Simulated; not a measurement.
# MnO (R-3m): from the listed cell to zero pressure, part 2 of 4

Aim: the volume at which the pressure of MnO (R-3m) vanishes.

DFT PBE+U (U_eff = 3.9 eV on Mn 3d), scalar-relativistic, plane waves, PAW. Earlier steps stand in the parts before.

## Step 4: The same volume, run 3

input.yaml

```yaml
crystal:
  lattice:
    - [1.5746099994, 0.9091015087, 2.5304666694]
    - [-1.5746099994, 0.9091015087, 2.5304666694]
    - [0.0, -1.8182030124, 2.5304666712]
  atoms:
    - { symbol: Mn, position: [1.0, 0.0, 0.0], spin: 4.7 }
    - { symbol: O, position: [0.5, 0.5, 0.5] }
basis:
  ecutwfc: 300
  ecutrho_ratio: 4
kpoints:
  mp_grid: { grid: [6, 6, 6] }
hamiltonian:
  xc: pbe
  hubbard: { sites: [{ species: Mn, l: d, u_eff: 3.9 }] }
scf:
  occupations: { method: gaussian, width: 0.05 }
  lower_state_search: "off"
output:
  forces: true
  stress: true
  eigenvalues: true
  populations: true
magnetization:
  spin_polarized: true
relax:
  f_tol: 0.04
  max_steps: 40
  cell: { stress_tol: 0.4, fix: [volume] }
checkpoint:
  read: start.run
  write: ck
  compress: false
  write_wavefunctions: false
  write_every: 100000
```

The run starts from a saved state of the same cell, the folder start.run.

Run with:

```sh
> dft run input.yaml --threads 1 --pin off --max-ram 2560MiB --backend cpu --events-out ev --progress --plain --runs-dir out
```

The program printed:

```text
Warning: basis.ecutwfc = 300 eV is below the records' recommended 420 eV, and the density's cutoff is lower with it unless basis.ecutrho_ratio is high enough to keep the records' density cutoff: compare with a run at a higher cutoff
Warning: basis.ecutrho_ratio = 4 (ecutrho = 1200 eV) is below the records' recommended 1680 eV
Warning: checkpoint.read: spin seed differs: saved 0cb7839a2810…, current 7d9f28a7865b…; the loaded state replaces the seed-built initial guess (but the starting_ns of a DFT+U solve that opens without the state's occupation matrices), so the run may converge into the producing seed's basin, or, where the symmetry group that follows from this deck's starting moments and starting_ns does not hold the saved magnetisation, lose that magnetisation at its first build. Where atoms have moved since the state was saved, this difference can also decide whether moments are moved with them. A self-consistent run of this deck without the state starts from its starting moments and, under a DFT+U term, its starting_ns
Warning: RAYON_NUM_THREADS=1 ignored (pool sized by the plan → 1); use --threads N
Mn: projections on atomic orbitals take those of the free atom [Ne] 3s2 3p6 3d5 4s2, of charge +0.00 (hamiltonian.pseudopotentials.projection_atoms); the dataset's partial waves leave at most 9.0e-7 of an orbital's norm unspanned inside its sphere
O: projections on atomic orbitals take those of the free atom [He] 2s2 2p4, of charge +0.00 (hamiltonian.pseudopotentials.projection_atoms); the dataset's partial waves leave at most 1.9e-8 of an orbital's norm unspanned inside its sphere
Engine: dft, x86_64-unknown-linux-gnu
Pseudopotentials: kind: paw
Pseudopotential: Mn, paw, valence charge 15, recommended cutoff 420 eV (normal), Mn.paw
Pseudopotential: O, paw, valence charge 6, recommended cutoff 420 eV (normal), O.paw
Functional definition: PBE
  parameter kappa = 0.804
  parameter beta = 0.06672455060314922
  exchange = pbe_x(kappa = kappa, mu = beta*pi^2/3)
  correlation = pbe_c(beta = beta)
Crystal: 2 atoms, lattice volume = 21.734 Å³
Basis set: ecut = 300 eV, 259 PW (Γ), exchange–correlation on 36×36×36 points (8 copies of the dense FFT grid, shifted against one another)
Bands: 17, of which v1, the nominal top of the filled ones, is band 11 counted from 1 (10 counted from 0)
Symmetry: 12 space group operations
Space group: R-3m (ITA 166), of the structure as read, at distance tolerance 2.8e-5 Å
Magnetic group: BNS 166.97 (UNI 1327), of the structure as read, at distance tolerance 2.8e-5 Å
k-points: 32 of 216
Non-local potential: Mn, projectors of the file, l = 0: 3, l = 1: 2, l = 2: 3, l = 3: 1
Non-local potential: O, projectors of the file, l = 0: 2, l = 1: 2, l = 2: 1
PAW form: soft (Blöchl's): semilocal exchange-correlation on the pseudo side does not see the compensation charge
PAW one-centre angular grid: Mn, 590 points (default); XC on 64 Gauss nodes
PAW one-centre angular grid: O, 110 points (default); XC on 64 Gauss nodes
Initial density: read from a saved state, or passed on in memory by an earlier SCF of this step, an earlier step, the calling program or the single point that the run made first
Starting moments: Σ|m| = 4.7 μB on 1 of 2 sites; this step starts from the density that it was given
Initial wavefunctions: pseudopotential atomic-orbital guess
Functional: x = pbe(κ = 0.804, μ = 0.2195149727645171), c = pbe(β = 0.06672455060314922)
iter 1 solved again at ethr=9.21e-10 eV; its pass at ethr=3.10e-3 eV (dr2=1.93e-7 eV) is discarded
SCF iter   1: F=—  HF=-4464.951094 eV  |F-HF|=—  |Δ(HF+E_count)|=         —  Δρ=1.34e-5 (↑1.25e-5 ↓1.34e-5)  dr2=1.55e-8  dr2_m=2.61e-8  M=5.000 μB ∫|m|=5.000 μB  β_m=0.30  ethr=9.21e-10  ⟨swp⟩=3.0  Hψ=7628  notcnv=0
preconditioner: auto → none  [insulator: Δε(μ)=0.122 eV  Ē_g=14.582 eV  σ=0.050 eV  W_gap=0.89  n_scr=8 (ndim 8)  ℏωp=28.7 eV  f_vac=0.000  D(μ)=0.05/eV (n_scr^D=0)  ε∞_Penn≈4.9]
SCF iter   2: F=-4464.951094 eV  HF=-4464.951094 eV  |F-HF|=1.85e-8  |Δ(HF+E_count)|=   1.50e-8  Δρ=1.00e-5 (↑1.00e-5 ↓8.71e-6)  dr2=2.64e-9  dr2_m=1.55e-8  M=5.000 μB ∫|m|=5.000 μB  ethr=7.38e-11  ⟨swp⟩=3.7  Hψ=3059  notcnv=0
SCF 1 converged in 2 iterations: F = -4464.951094 eV  dr2 = 2.64e-9
relax step   1: F+E_penalty+E_count = -4464.95109373 eV  Δ(F+E_penalty+E_count) = +0.000e0 eV  max|allowed force component| = 2.945e-29 eV/Å  Δτ_max = 0.0000 Å  P = +11.970 GPa  Ω = 21.734 Å³  fix = [volume]  reactions: volume +11.970 GPa  (2 SCF iters, dr2 threshold 1.00e-7 eV, accepted)
[... from here on, the SCF cycles and remarks between the steps are left out ...]
relax step   2: F+E_penalty+E_count = -4464.95040260 eV  Δ(F+E_penalty+E_count) = +6.911e-4 eV  max|allowed force component| = 4.207e-30 eV/Å  Δτ_max = 0.0000 Å  P = +11.900 GPa  Ω = 21.734 Å³  energy of the carried Pulay correction = +2.020e-4 eV  fix = [volume]  (5 SCF iters, dr2 threshold 2.00e-7 eV, rejected (line search))
relax step   3: F+E_penalty+E_count = -4464.95191676 eV  Δ(F+E_penalty+E_count) = -8.230e-4 eV  max|allowed force component| = 1.430e-28 eV/Å  Δτ_max = 0.0000 Å  P = +11.966 GPa  Ω = 21.734 Å³  energy of the carried Pulay correction = +8.070e-5 eV  fix = [volume]  reactions: volume +11.966 GPa  (6 SCF iters, accepted)
relax step   4: F+E_penalty+E_count = -4464.95109067 eV  Δ(F+E_penalty+E_count) = +8.261e-4 eV  max|allowed force component| = 1.262e-28 eV/Å  Δτ_max = 0.0000 Å  P = +12.074 GPa  Ω = 21.734 Å³  fix = [volume]  reactions: volume +12.074 GPa  stress off target by 9.54e-1 GPa on what of the cell is left free  SCF on the basis re-selected at this cell (its energy is not comparable with the rows above)  (5 SCF iters)
relax step   5: F+E_penalty+E_count = -4464.95134128 eV  Δ(F+E_penalty+E_count) = -2.506e-4 eV  max|allowed force component| = 4.207e-29 eV/Å  Δτ_max = 0.0000 Å  P = +12.072 GPa  Ω = 21.734 Å³  energy of the carried Pulay correction = -2.149e-5 eV  fix = [volume]  reactions: volume +12.072 GPa  (3 SCF iters, dr2 threshold 2.00e-7 eV, accepted)
relax step   6: F+E_penalty+E_count = -4464.95272691 eV  Δ(F+E_penalty+E_count) = -1.386e-3 eV  max|allowed force component| = 4.207e-29 eV/Å  Δτ_max = 0.0000 Å  P = +12.019 GPa  Ω = 21.734 Å³  fix = [volume]  reactions: volume +12.019 GPa  stress off target by 5.05e-1 GPa on what of the cell is left free  SCF on the basis re-selected at this cell (its energy is not comparable with the rows above)  (5 SCF iters)
relax step   7: F+E_penalty+E_count = -4464.95284254 eV  Δ(F+E_penalty+E_count) = -1.156e-4 eV  max|allowed force component| = 2.524e-29 eV/Å  Δτ_max = 0.0000 Å  P = +12.020 GPa  Ω = 21.734 Å³  energy of the carried Pulay correction = +3.935e-5 eV  fix = [volume]  reactions: volume +12.020 GPa  (3 SCF iters, dr2 threshold 2.00e-7 eV, accepted)
relax step   8: F+E_penalty+E_count = -4464.94884342 eV  Δ(F+E_penalty+E_count) = +3.999e-3 eV  max|allowed force component| = 1.058e-29 eV/Å  Δτ_max = 0.0000 Å  P = +12.094 GPa  Ω = 21.734 Å³  fix = [volume]  reactions: volume +12.094 GPa  stress off target by 2.02e-1 GPa on what of the cell is left free  SCF on the basis re-selected at this cell (its energy is not comparable with the rows above)  (5 SCF iters)
basis re-selected at this cell: Δ(F+E_penalty+E_count) = +3.999e-3 eV, ΔP = +0.074 GPa vs the last step (what re-selecting the basis moved, of the pressure what is left beyond the Pulay correction that the steps carried, after the strain that the cell walked since its last selection, with what the two solves' SCF thresholds leave and, on support functions, any second-order correction that the steps lacked; it is no measure of the basis error at this ecutwfc). This SCF's stress stands 2.02e-1 GPa from its target on what of the cell is left free (relax.cell.stress_tol is 4.00e-1 GPa) and its largest allowed force component is 1.06e-29 eV/Å (relax.f_tol is 4.00e-2 eV/Å): within both
SCF converged after 5 iterations
Magnetization: 5.0000 μB (13.0000 up, 8.0000 down)
Absolute magnetization: 5.0000 μB (∫|ρ↑−ρ↓|, with the PAW one-centre terms)
Spin contamination: 0.0047 ħ² per cell (⟨S²⟩ above its minimum at these occupations)
Per-site moments (μB) at R_I (Å): [(4.275208725583032, 0.9136791541420469), (0.18481288910491833, 0.9136791541420469)]
Free energy (F): -4464.948843 eV
Harris-Foulkes:  -4464.948843 eV  (|F-HF|=3.37e-10)
Internal energy: -4464.948796 eV  (E = F + TS)
E sigma→0 (E₀):  -4464.948819 eV
Entropy (-TS):   -0.000048 eV (-0.024 meV/atom)
Fermi energy:    13.046003 eV
--- Per-component energies (eV) ---
  E_band       = -253.643258
  E_kinetic    = 477.887506
  E_local      = -2220.983327  (includes V_loc(G=0)·N_el)
  E_nonlocal   = 303.182427
  E_hartree    = 891.457214
  E_xc         = -185.664987
  E_vxc        = -237.192409  (∫ρ·V_xc dr)
  E_hubbard    = 0.522533  (on-site DFT+U / exact-exchange correction)
  E_vhub       = -9.207009  (the Hubbard potential's part of the band-sum identity)
  E_paw        = -1467.695558  (= ΣΔE_a)
  E_vpaw       = -350.253728  (= ΣTr[D̂ρ^β])
  E_aug_tail   = 0.008691  (compensation charges beyond the density's cutoff)
  E_ewald      = -2263.663295
  E_smearing   = -0.000048  (= −TS)
  E_closure    = 0.000000  (closes the sum)
  Σ components = -4464.948843   (vs F -4464.948843, Δ=0.00e0)
--- Forces (eV/Å), atoms counted from 1 ---
  atom   1  Mn     0.00000000     0.00000000    -0.00000000
  atom   2  O      0.00000000    -0.00000000     0.00000000
  max |Σ_I F_I| component: 3.77e-29 eV/Å
--- Stress (GPa, compression-positive) ---
       11.993192       0.000000      -0.000000
        0.000000      11.993192       0.000000
       -0.000000       0.000000      12.296205
  P = ⅓ Tr σ = 12.0942 GPa (120.942 kbar)
--- Band table (eV; the first three rows and the last of 64) ---
  k-point 0 ↑: bands = ["-68.3417", "-37.0629", "-37.0610", "-37.0610", "-6.5158", "8.1775", "8.1775", "8.1863", "8.7444", "8.7444", "10.1696", "10.1696", "10.1843", "13.1004", "27.4879", "29.7928", "29.7928"]
  k-point 1 ↑: bands = ["-68.3401", "-37.0777", "-37.0668", "-37.0651", "-6.2804", "7.3821", "7.6999", "7.7126", "8.4733", "8.4759", "9.5429", "11.2016", "11.2063", "14.7446", "25.0715", "28.7430", "28.7854"]
  k-point 2 ↑: bands = ["-68.3376", "-37.1097", "-37.0695", "-37.0677", "-5.7593", "5.5870", "6.7718", "6.7869", "8.8859", "8.8904", "9.8368", "12.4619", "12.4643", "16.6520", "22.3153", "26.4593", "26.4908"]
  k-point 31 ↓: bands = ["-63.2855", "-32.1965", "-32.1204", "-32.1204", "-5.1366", "6.5070", "9.1958", "9.1958", "17.1870", "17.3863", "17.3863", "18.2343", "18.6427", "18.6427", "23.2934", "26.9682", "26.9682"]
Occupation matrices written to <dir>
--- Relaxed structure (5 steps of the walk, 4 accepted, 3 SCFs on fresh bases) ---
  F+E_penalty+E_count = -4464.94884342 eV   max|allowed force component| = 1.058e-29 eV/Å   (the final SCF, on the basis selected at the relaxed cell)
  cell:  # Å, volume = 21.7339 Å³
    - [1.5676088352003787, 0.9050593846702878, 2.553119991900285]
    - [-1.5676088352003787, 0.9050593846702878, 2.553119991900285]
    - [7.728387243657078e-35, -1.8101187642906356, 2.5531199936904465]
  atoms:
    - { symbol: Mn, position: [1.0, 0.0, 0.0] }
    - { symbol: O, position: [0.5, 0.5, 0.5] }
--- Löwdin populations: 2 sites ---
  site symbol       q [e]    m [muB]
     0     Mn     13.7506     4.7455
     1      O      7.1331     0.2318
  spilling = 0.005542 (of n_electrons = 21.000000)
```

Run time: 9.7 s. Hardware: 1 thread of Intel Xeon Platinum 8375C at 2.90GHz (Ice Lake), shared host; peak memory 0.32 GiB.

Step by step:

```tsv
step	energy from step 1 (meV/atom)	largest force component (eV/Å)	pressure (GPa)	volume (Å³/atom)
1	0.0	0.000	11.97	10.867
2	0.3	0.000	11.90	10.867
3	-0.4	0.000	11.97	10.867
4	0.0	0.000	12.07	10.867
5	-0.1	0.000	12.07	10.867
6	-0.8	0.000	12.02	10.867
7	-0.9	0.000	12.02	10.867
8	1.1	0.000	12.09	10.867
```

Step 1 is the start. Step 2 was tried and not accepted. Steps 4, 6 repeat a cell on a basis chosen anew, so the energy can jump there without a move. Step 8 repeats the geometry before it on a plane-wave basis chosen anew for the final cell, which shifts the energy by +2.0 meV/atom. The run keeps the 12 symmetry operations that it found, so it can't reach a distortion that breaks them.

Result: volume 10.867 Å³/atom, pressure 12.09 GPa, gap on the mesh 0.14 eV, moments in the atoms' spheres Mn 4.28; O 0.18 μB.

[end of part 2 of 4]
